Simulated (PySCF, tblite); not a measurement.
# C7H18AlN: geometry, infrared bands and NMR shifts

Aim: predict the infrared bands and NMR shifts of C7H18AlN (`CC[N@+]1(C)C[C@@H](C)[CH2][AlH2-]1`).

The runs use tblite 0.8.0 and PySCF 2.14.0, with density-fitted response routines of our own; the level of theory stands in each step. All values are computed, except where a source is named. Atoms are numbered from 0 throughout.

**1. The molecule as given**

27 atoms, charge 0, multiplicity 1; geometry from: force field or distance geometry start.

Bonds of the start (Å): C0–C1 1.52, C1–N2 1.45, N2–C3 1.45, N2–C4 1.45, C4–C5 1.49, C5–C6 1.50, C5–C7 1.53, C7–Al8 2.01, Al8–N2 1.93, C0–H9 1.10, C0–H10 1.11, C0–H11 1.13, C1–H12 1.10, C1–H13 1.10, C3–H14 1.12, C3–H15 1.09, C3–H16 1.11, C4–H17 1.09, C4–H18 1.11, C5–H19 1.12, C6–H20 1.11, C6–H21 1.12, C6–H22 1.11, C7–H23 1.08, C7–H24 1.10, Al8–H25 1.57, Al8–H26 1.59.

**2. Geometry optimisation with GFN2-xTB**

Job settings and geometry (Å):

```
{"job": {"kind": "relax", "xc": "GFN2-xTB", "basis": "xTB"}, "charge": 0, "multiplicity": 1}
C     -2.167600     1.277000     0.706400
C     -1.159300     1.241600    -0.425200
N     -0.679900    -0.117700    -0.547300
C     -1.746000    -1.018400    -0.951900
C      0.049900    -0.594400     0.613800
C      1.415500     0.008400     0.579200
C      2.165800    -0.054800     1.871400
C      2.130400    -0.710600    -0.560100
Al     0.685600    -0.290300    -1.897000
H     -2.340700     0.303200     1.191100
H     -1.865900     1.981100     1.504300
H     -3.168700     1.640100     0.339800
H     -1.650200     1.602800    -1.343800
H     -0.367500     1.972100    -0.180800
H     -2.735000    -0.667800    -0.556000
H     -1.818700    -0.997400    -2.040200
H     -1.543100    -2.057700    -0.619800
H     -0.468900    -0.441800     1.557700
H      0.139000    -1.695700     0.471300
H      1.415300     1.085100     0.276000
H      3.266500    -0.186200     1.754300
H      2.055700     0.950500     2.357000
H      1.733600    -0.769300     2.602000
H      3.078500    -0.270600    -0.829600
H      2.155900    -1.796900    -0.378600
H      0.397700    -1.472100    -2.894800
H      1.002300     1.106200    -2.587100
```

Run with:

```bash
> OMP_NUM_THREADS=1 python probes_run.py task.json out
```

The driver reads the jobs from task.json and runs them one after another.

What it wrote:

```text
step      E/eV     max force
  0    -765.65237    2.712
  1    -766.02312    2.002
  2    -766.22341    1.065
  3    -766.32054    0.577
  4    -766.40078    0.544
  5    -766.44008    0.391
  6    -766.47027    0.384
  7    -766.49738    0.297
  8    -766.51752    0.273
  9    -766.53103    0.306
 10    -766.54392    0.296
 11    -766.55815    0.240
 12    -766.57037    0.240
 13    -766.57868    0.178
 14    -766.58453    0.167
 15    -766.58967    0.132
 16    -766.59471    0.149
 17    -766.59974    0.131
 18    -766.60501    0.207
 19    -766.61132    0.271
 20    -766.61969    0.283
 21    -766.63118    0.243
 22    -766.64637    0.270
 23    -766.66537    0.337
 24    -766.68578    0.310
 25    -766.70294    0.246
 26    -766.71690    0.197
 27    -766.72716    0.215
 28    -766.73542    0.194
 29    -766.74348    0.196
 30    -766.74711    0.278
 31    -766.75854    0.287
 32    -766.76637    0.244
 33    -766.77668    0.183
 34    -766.78275    0.194
 35    -766.79012    0.248
 36    -766.79778    0.288
 37    -766.80554    0.213
 38    -766.81212    0.177
 39    -766.81774    0.165
 40    -766.82172    0.161
 41    -766.82434    0.116
 42    -766.82635    0.110
 43    -766.82825    0.108
 44    -766.83100    0.151
 45    -766.83292    0.132
 46    -766.83501    0.078
 47    -766.83655    0.073
 48    -766.83822    0.110
 49    -766.84002    0.122
 50    -766.84168    0.084
 51    -766.84288    0.073
 52    -766.84391    0.090
 53    -766.84514    0.112
 54    -766.84659    0.098
 55    -766.84786    0.066
 56    -766.84881    0.068
 57    -766.84972    0.074
 58    -766.85092    0.105
 59    -766.85242    0.110
 60    -766.85399    0.094
 61    -766.85570    0.085
 62    -766.85738    0.081
 63    -766.85911    0.085
 64    -766.86079    0.093
 65    -766.86280    0.089
 66    -766.86471    0.113
 67    -766.86685    0.137
 68    -766.86916    0.110
 69    -766.87257    0.122
 70    -766.87490    0.127
 71    -766.87953    0.147
 72    -766.88297    0.125
 73    -766.88001    0.382
 74    -766.88719    0.105
 75    -766.88873    0.101
 76    -766.89451    0.266
 77    -766.89706    0.097
 78    -766.89944    0.088
 79    -766.90548    0.090
 80    -766.90770    0.092
 81    -766.91042    0.089
 82    -766.91291    0.108
 83    -766.91464    0.092
 84    -766.91576    0.079
 85    -766.91684    0.093
 86    -766.91788    0.083
 87    -766.91878    0.060
 88    -766.91949    0.050
 89    -766.92002    0.040
 90    -766.92050    0.039
 91    -766.92098    0.037
 92    -766.92148    0.038
 93    -766.92196    0.036
 94    -766.92239    0.038
 95    -766.92271    0.039
 96    -766.92294    0.037
 97    -766.92320    0.033
 98    -766.92353    0.034
 99    -766.92392    0.034
100    -766.92426    0.038
101    -766.92467    0.042
102    -766.92512    0.045
103    -766.92564    0.046
104    -766.92615    0.057
105    -766.92661    0.056
106    -766.92701    0.037
107    -766.92740    0.049
108    -766.92785    0.039
109    -766.92847    0.058
110    -766.92917    0.056
111    -766.92980    0.057
112    -766.93041    0.057
113    -766.93090    0.048
114    -766.93140    0.062
115    -766.93186    0.051
116    -766.93239    0.039
117    -766.93288    0.033
118    -766.93313    0.033
119    -766.93343    0.034
120    -766.93370    0.027
121    -766.93396    0.030
122    -766.93422    0.030
123    -766.93454    0.036
124    -766.93494    0.039
125    -766.93538    0.035
126    -766.93574    0.038
127    -766.93598    0.039
128    -766.93622    0.035
129    -766.93653    0.031
130    -766.93692    0.034
131    -766.93729    0.036
132    -766.93757    0.036
133    -766.93781    0.037
134    -766.93808    0.041
135    -766.93847    0.040
136    -766.93894    0.049
137    -766.93935    0.047
138    -766.93981    0.046
139    -766.94036    0.047
140    -766.94095    0.045
141    -766.94145    0.040
142    -766.94181    0.040
143    -766.94219    0.039
144    -766.94257    0.033
145    -766.94296    0.038
146    -766.94331    0.033
147    -766.94365    0.037
148    -766.94408    0.045
149    -766.94467    0.054
150    -766.94540    0.060
151    -766.94626    0.071
152    -766.94714    0.070
153    -766.94783    0.080
154    -766.94877    0.068
155    -766.94982    0.054
156    -766.95097    0.072
157    -766.95238    0.093
158    -766.95409    0.097
159    -766.95564    0.089
160    -766.95673    0.086
161    -766.95751    0.091
162    -766.95827    0.072
163    -766.95925    0.035
164    -766.95974    0.039
165    -766.96023    0.041
166    -766.96070    0.036
167    -766.96121    0.041
168    -766.96180    0.050
169    -766.96243    0.051
170    -766.96306    0.052
171    -766.96375    0.049
172    -766.96452    0.056
173    -766.96547    0.066
174    -766.96637    0.059
175    -766.96715    0.068
176    -766.96781    0.060
177    -766.96845    0.071
178    -766.96901    0.065
179    -766.96957    0.043
180    -766.97019    0.052
181    -766.97101    0.066
182    -766.97192    0.095
183    -766.97306    0.120
184    -766.97421    0.090
185    -766.97560    0.056
186    -766.97649    0.052
187    -766.97737    0.071
188    -766.97781    0.039
189    -766.97815    0.038
190    -766.97844    0.029
191    -766.97872    0.039
192    -766.97903    0.028
193    -766.97939    0.032
194    -766.97974    0.033
195    -766.98010    0.041
196    -766.98042    0.037
197    -766.98068    0.028
198    -766.98088    0.025
199    -766.98104    0.023
200    -766.98116    0.021
201    -766.98126    0.022
202    -766.98137    0.021
203    -766.98148    0.024
204    -766.98157    0.018
205    -766.98163    0.017
206    -766.98168    0.016
207    -766.98174    0.017
208    -766.98179    0.018
209    -766.98183    0.011
210    -766.98187    0.011
211    -766.98191    0.013
212    -766.98195    0.015
213    -766.98199    0.013
214    -766.98203    0.014
215    -766.98207    0.015
216    -766.98212    0.016
217    -766.98217    0.019
218    -766.98221    0.013
219    -766.98224    0.008
```

Relaxation path: (not every step is listed)

```tsv
step	energy from step 0 (eV)	largest force (eV/Å)
0	0.0000	2.7117
1	-0.3707	2.0019
2	-0.5710	1.0650
3	-0.6682	0.5771
4	-0.7484	0.5436
5	-0.7877	0.3905
6	-0.8179	0.3843
7	-0.8450	0.2972
8	-0.8651	0.2730
28	-1.0830	0.1940
48	-1.1858	0.1103
68	-1.2168	0.1096
88	-1.2671	0.0499
108	-1.2755	0.0386
128	-1.2839	0.0346
148	-1.2917	0.0448
168	-1.3094	0.0497
188	-1.3254	0.0388
208	-1.3294	0.0176
214	-1.3297	0.0137
215	-1.3297	0.0149
216	-1.3297	0.0159
217	-1.3298	0.0192
218	-1.3298	0.0128
219	-1.3299	0.0077
```

Close pairs (by a distance rule), those that changed most:

```tsv
bond	before (Å)	after (Å)	change (Å)
N2–Al8	1.928	2.065	+0.137
C0–H11	1.126	1.087	-0.039
C4–C5	1.493	1.531	+0.038
C5–C6	1.496	1.528	+0.033
C6–H21	1.122	1.090	-0.032
Al8–H26	1.590	1.559	-0.030
C3–H14	1.122	1.094	-0.027
C6–H20	1.115	1.088	-0.027
```

The end geometry stands in the next job.

**3. Infrared spectrum with GFN2-xTB**

Job settings and geometry (Å):

```
{"job": {"kind": "ir", "xc": "GFN2-xTB", "basis": "xTB"}, "charge": 0, "multiplicity": 1}
C     -1.914120     1.655017     0.566546
C     -1.124595     1.137870    -0.630962
N     -0.731791    -0.269627    -0.596558
C     -1.867788    -1.156142    -0.788392
C      0.008193    -0.656901     0.605289
C      1.315402     0.128701     0.739428
C      2.103273    -0.380667     1.946096
C      2.098963    -0.010268    -0.581264
Al     0.752408    -0.457658    -2.020033
H     -2.819211     1.073526     0.725775
H     -1.319918     1.634051     1.476192
H     -2.204765     2.685582     0.379439
H     -1.711632     1.274768    -1.543169
H     -0.206868     1.722743    -0.756946
H     -2.553164    -1.146682     0.064661
H     -2.405725    -0.862989    -1.689098
H     -1.498001    -2.171343    -0.931646
H     -0.615159    -0.568489     1.504215
H      0.273520    -1.711829     0.473144
H      1.081910     1.183138     0.919756
H      3.042331     0.161006     2.034337
H      1.541006    -0.242940     2.869505
H      2.326890    -1.440056     1.835438
H      2.815322     0.816734    -0.658738
H      2.732249    -0.911070    -0.489266
H      0.611134    -1.989823    -2.324093
H      0.250238     0.529770    -3.117489
```

What it wrote:

```text
mode    cm-1     km/mol
  1      86.7      0.59
  2      88.1      0.98
  3     119.6      0.82
  4     152.3      0.30
  5     179.9      0.59
  6     223.6      0.35
  7     229.7      0.11
  8     245.0      0.09
  9     272.5      0.43
 10     286.5      1.20
 11     299.6      1.79
 12     323.1      9.33
 13     365.0      2.15
 14     407.1      7.89
 15     457.7     11.95
 16     468.8     15.60
 17     495.7      3.10
 18     554.8      7.85
 19     574.1    103.07
 20     615.7     77.56
 21     680.0    508.16
 22     769.7    462.16
 23     812.9      9.91
 24     841.3      3.71
 25     878.2      4.15
 26     946.6      2.59
 27     969.4      3.08
 28     997.8      2.39
 29    1011.2     12.79
 30    1060.1     30.53
 31    1067.4      3.82
 32    1078.6      4.95
 33    1086.0      8.71
 34    1104.8     18.46
 35    1129.1     22.79
 36    1173.8      8.84
 37    1204.4      4.18
 38    1215.9      8.75
 39    1228.4      9.94
 40    1255.5      5.67
 41    1293.9      2.60
 42    1312.3      9.83
 43    1320.3      7.89
 44    1337.3      7.50
 45    1360.1      1.11
 46    1407.8      9.75
 47    1413.8      1.27
 48    1417.7      1.17
 49    1464.9      3.49
 50    1470.5      1.68
 51    1472.9      3.75
 52    1478.8      5.03
 53    1486.3     13.14
 54    1500.4      2.38
 55    1503.9      2.07
 56    1504.3      1.85
 57    1507.7      1.84
 58    1665.2    360.03
 59    1713.5    398.95
 60    2825.0     48.91
 61    2895.9     59.10
 62    2911.7     43.27
 63    2925.6      6.47
 64    2929.4     20.80
 65    2934.6     87.50
 66    2943.5     56.40
 67    2962.3     23.68
 68    3002.8     65.23
 69    3004.5     14.03
 70    3012.9     21.04
 71    3025.4     41.53
 72    3036.7     25.32
 73    3038.6     40.16
 74    3045.5     31.00
 75    3052.5     18.34
```

Which atoms move in the most intense modes:

```tsv
cm⁻¹	km/mol	atoms
574	103.1	C7 29 %, H24 19 %, H26 18 %
616	77.6	C7 34 %, H23 22 %, H25 21 %
680	508.2	H25 34 %, H26 30 %, Al8 14 %, C7 12 %
770	462.2	H26 45 %, H25 43 %
1665	360.0	H25 96 %
1714	398.9	H26 96 %
2935	87.5	H19 56 %, H18 16 %, H13 12 %
3003	65.2	H21 90 %
```

**4. Nuclear shieldings: PBE0/pcSseg-1**

The job, as its differences from that of step 3:

```diff
@@ -1,2 +1,2 @@
-{"job": {"kind": "ir", "xc": "GFN2-xTB", "basis": "xTB"}, "charge": 0, "multiplicity": 1}
+{"job": {"kind": "nmr", "xc": "PBE0", "basis": "pcSseg-1"}, "charge": 0, "multiplicity": 1}
 C     -1.914120     1.655017     0.566546
```

Method: GIAO PBE0/pcSseg-1 NMR shielding, non-relativistic, gas phase.

What it wrote:

```text
coarse grid: 21448 points
cycle   1  E = -574.0702962021  dE =  7.873e-01  |g| = 5.060e-01  |ddm| = 4.398e+00
cycle   2  E = -574.0550221881  dE =  1.527e-02  |g| = 5.724e-01  |ddm| = 1.061e+00
cycle   3  E = -574.1407493199  dE = -8.573e-02  |g| = 6.520e-02  |ddm| = 6.096e-01
cycle   4  E = -574.1416906342  dE = -9.413e-04  |g| = 2.683e-02  |ddm| = 9.056e-02
cycle   5  E = -574.1418566533  dE = -1.660e-04  |g| = 6.169e-03  |ddm| = 2.630e-02
cycle   6  E = -574.1418650714  dE = -8.418e-06  |g| = 1.753e-03  |ddm| = 6.886e-03
final grid: 198040 points
cycle   7  E = -574.1967800823  dE = -1.066e-04  |g| = 1.163e-02  |ddm| = 5.943e-02
cycle   8  E = -574.1967635155  dE =  1.657e-05  |g| = 1.409e-02  |ddm| = 2.438e-02
cycle   9  E = -574.1968151667  dE = -5.165e-05  |g| = 1.340e-03  |ddm| = 1.441e-02
cycle  10  E = -574.1968155284  dE = -3.617e-07  |g| = 4.072e-04  |ddm| = 1.466e-03
cycle  11  E = -574.1968155614  dE = -3.302e-08  |g| = 8.880e-05  |ddm| = 3.491e-04
cycle  12  E = -574.1968155628  dE = -1.393e-09  |g| = 3.886e-05  |ddm| = 1.113e-04
cycle  13  E = -574.1968155632  dE = -3.497e-10  |g| = 4.544e-06  |ddm| = 3.723e-05
converged SCF energy = -574.1968155632

GIAO shielding tensors (ppm)
atom      isotropic    diamagn.    paramagn.     s11        s22        s33       span
  0 C      180.877     248.275     -67.398    174.932    179.758    187.942     13.010
  1 C      138.130     248.960    -110.830    113.757    135.923    164.711     50.954
  2 N      216.997     323.886    -106.889    187.904    214.414    248.673     60.769
  3 C      142.983     247.380    -104.397    110.830    131.150    186.968     76.138
  4 C      123.699     252.795    -129.097     87.517    121.605    161.974     74.457
  5 C      152.273     247.591     -95.318    137.674    156.023    163.122     25.448
  6 C      160.913     246.164     -85.250    141.515    152.845    188.379     46.864
  7 C      171.298     249.863     -78.564    152.647    158.516    202.732     50.085
  8 Al     387.533     797.464    -409.931    375.316    381.921    405.363     30.048
  9 H       30.654      30.592       0.062     25.325     29.689     36.948     11.623
 10 H       30.652      32.036      -1.384     24.783     31.278     35.893     11.111
 11 H       30.886      28.491       2.395     26.242     27.360     39.057     12.815
 12 H       29.027      32.834      -3.807     23.257     28.917     34.907     11.650
 13 H       28.371      33.403      -5.032     23.210     29.436     32.466      9.256
 14 H       29.123      31.284      -2.161     24.689     27.198     35.481     10.791
 15 H       29.373      30.606      -1.234     25.062     26.101     36.954     11.892
 16 H       28.800      30.971      -2.172     24.138     26.921     35.340     11.202
 17 H       29.289      35.788      -6.499     25.053     29.973     32.842      7.789
 18 H       29.488      35.647      -6.159     25.426     29.754     33.283      7.857
 19 H       29.984      34.776      -4.792     25.820     30.516     33.615      7.795
 20 H       30.231      29.246       0.985     25.961     27.624     37.108     11.147
 21 H       30.559      29.997       0.561     25.161     28.335     38.179     13.018
 22 H       31.020      30.742       0.278     27.399     29.140     36.521      9.122
 23 H       30.990      31.194      -0.205     26.725     27.860     38.384     11.658
 24 H       31.479      32.152      -0.673     27.578     29.522     37.336      9.758
 25 H       27.629      32.016      -4.387     24.318     25.869     32.699      8.381
 26 H       27.623      31.434      -3.811     23.910     26.248     32.710      8.799
```

Wall time 64 s (1 thread of Arm Neoverse V1, shared host); peak memory 1.2 GiB.

The references, computed at this level on geometries of the same kind, shield at (ppm): 1H TMS 31.72, 13C TMS 186.9, 15N NH3 267.7, 27Al AlH4- 490.0. Their shielding less the atom's gives the shift. The references are single molecules in the gas phase, so shifts against H2O, NH3, PH3, H3PO4 or CFCl3 are not on the usual liquid scales and can be off by tens of ppm. Shifts against hydride references such as AlH4− lie on their own scale. Atoms listed in one row are averaged.

```tsv
atoms	environment	σ (ppm)	δ (ppm)
C4	sp3 CH2 bonded to N	123.7	63.2
C1	sp3 CH2 bonded to N	138.1	48.8
C3	methyl carbon bonded to N	143.0	43.9
C5	sp3 CH in a ring	152.3	34.7
C6	methyl carbon	160.9	26.0
C7	sp3 CH2 bonded to Al	171.3	15.6
C0	methyl carbon	180.9	6.0
H26	hydrogen on an aluminium bonded to C, N, in a 5-membered ring	27.62	4.09
H25	hydrogen on an aluminium bonded to C, N, in a 5-membered ring	27.63	4.09
H13	hydrogen on an sp3 CH2 bonded to N	28.37	3.35
H12	hydrogen on an sp3 CH2 bonded to N	29.03	2.69
H14, H15, H16	hydrogen on a methyl carbon bonded to N	29.10	2.62
H17	hydrogen on an sp3 CH2 bonded to N	29.29	2.43
H18	hydrogen on an sp3 CH2 bonded to N	29.49	2.23
H19	hydrogen on an sp3 CH in a ring	29.98	1.73
H20, H21, H22	hydrogen on a methyl carbon	30.60	1.11
H9, H10, H11	hydrogen on a methyl carbon	30.73	0.99
H23	hydrogen on an sp3 CH2 bonded to Al	30.99	0.73
H24	hydrogen on an sp3 CH2 bonded to Al	31.48	0.24
N2	donor nitrogen of a Lewis adduct	217.0	50.7
Al8	aluminium bonded to C, N, 2 H, in a 5-membered ring	387.5	102.4
```

Charges from the same density, by scheme (e):

```tsv
atoms	Mulliken	IAO	Hirshfeld	ESP fit
C0	-0.27	-0.43	-0.12	-0.34
C1	-0.08	-0.14	-0.01	0.25
N2	-0.79	-0.19	-0.02	-0.06
C3	-0.06	-0.31	-0.05	-0.52
C4	0.03	-0.16	-0.02	-0.33
C5	-0.39	-0.09	-0.03	0.42
C6	-0.18	-0.41	-0.12	-0.63
C7	-0.51	-0.61	-0.23	-0.60
Al8	0.76	0.59	0.33	0.73
```

Mayer bond orders: C0–C1 1.06, C1–N2 0.88, N2–C3 0.92, N2–C4 0.87, C4–C5 0.99, C5–C6 1.05, C5–C7 1.00, C7–Al8 0.78, Al8–N2 0.35.

Ring of atoms N2, C4, C5, C7, Al8: NICS(0) -5.0, NICS(1) -3.4, NICS(1)zz -1.0 ppm (means of both faces).

**5. Outcome**

| quantity | value |
| --- | --- |
| strongest single infrared mode (GFN2-xTB) | 680 cm⁻¹, 508 km/mol |
| zero-point energy (GFN2-xTB) | 146.0 kcal/mol |
| 13C shifts against TMS (PBE0/pcSseg-1) | 63.2, 48.8, 43.9, 34.7, 26.0, 15.6, 6.0 ppm |
| 1H shifts against TMS (PBE0/pcSseg-1, means over atoms taken as alike) | 4.09, 4.09, 3.35, 2.69, 2.62, 2.43, 2.23, 1.73, 1.11, 0.99, 0.73, 0.24 ppm |
| 15N shifts against NH3 (PBE0/pcSseg-1) | 50.7 ppm |
| 27Al shifts against AlH4- (PBE0/pcSseg-1) | 102.4 ppm |

In words: Relaxing lowered the energy by 1.330 eV in 219 steps; the close pair that moved most is N2–Al8, from 1.928 to 2.065 Å. No mode is imaginary among the 75: a minimum at this level. The strongest single mode, at 680 cm⁻¹, is carried by H25, H26, Al8, C7. Unscaled tight-binding wavenumbers are off by several per cent, some by more. Its intensities can rank the bands wrongly.
